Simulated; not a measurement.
This script makes the interaction energy of a dimer with the counterpoise correction of CH2BN, SMILES B1C=N1 with the Python package of the program (0.2.0).

`ch2bn_dimer.py`
```python
# -*- coding: utf-8 -*-
"""Binding of a CH2BN dimer at a trial geometry."""

import dft as az

BASIS = "def2-SVPD"
LEVEL = "MP2"

FIRST = [
    ("B", (-0.6211, -0.2157, -0.2284)),
    ("C", (0.6361, 0.2231, 0.2476)),
    ("N", (0.2911, -1.0957, 0.2353)),
    ("H", (-1.6602, 0.0791, -0.6954)),
    ("H", (1.354, 1.009, 0.441)),
]
SECOND = [
    ("B", (3.2965, 2.0415, -0.5228)),
    ("C", (3.5167, 0.6461, -0.5864)),
    ("N", (3.7478, 1.3605, 0.5514)),
    ("H", (2.946, 3.0146, -1.0841)),
    ("H", (3.4872, -0.2941, -1.1208)),
]

def energy(atoms, ghosts=()):
    molecule = az.Crystal.molecule()
    for symbol, xyz in atoms:
        molecule = molecule.atom(symbol, xyz)
    calc = (
        molecule.calculation()
        .basis(gaussian=BASIS)
        .correlation(LEVEL)
    )
    deck = calc.input()
    if ghosts:
        deck = deck.set(az.key.basis.gaussian.ghost_atoms, [{"symbol": s, "position_ang": list(xyz)} for s, xyz in ghosts])
    return az.Session.from_dict(deck).plan().execute().report["free_energy_ev"]


def main():
    # monomers in their own basis and in the basis of the dimer
    both = energy(FIRST + SECOND)
    alone = energy(FIRST) + energy(SECOND)
    ghosted = energy(FIRST, SECOND) + energy(SECOND, FIRST)
    print(f"dimer {both:.6f} eV")
    print(f"interaction, uncorrected   {23.060548 * (both - alone):8.3f} kcal/mol")
    print(f"interaction, counterpoise  {23.060548 * (both - ghosted):8.3f} kcal/mol")
    print(f"basis-set superposition    {23.060548 * (alone - ghosted):8.3f} kcal/mol")


if __name__ == "__main__":
    main()
```

How large is the interaction at this pose, and how much of it is basis-set superposition?

Uncorrected it is 1.548 kcal/mol, with the counterpoise correction 3.612 kcal/mol; the difference, 2.06 kcal/mol, is the superposition error. In this basis both values are repulsive.

What the script printed:

```console
$ python ch2bn_dimer.py
dimer -6442.511135 eV
interaction, uncorrected      1.548 kcal/mol
interaction, counterpoise     3.612 kcal/mol
basis-set superposition       2.063 kcal/mol
```

Caveats:
- Total energies depend on the basis set; only differences at equal settings carry meaning.
- The dimer is a generated trial pose of unrelaxed monomers, not a minimum, so the figure is no binding energy, and the basis set is small.
- It ran for 9.7 s on 1 thread of Arm Neoverse V2, on a shared host, peak memory 0.38 GiB.
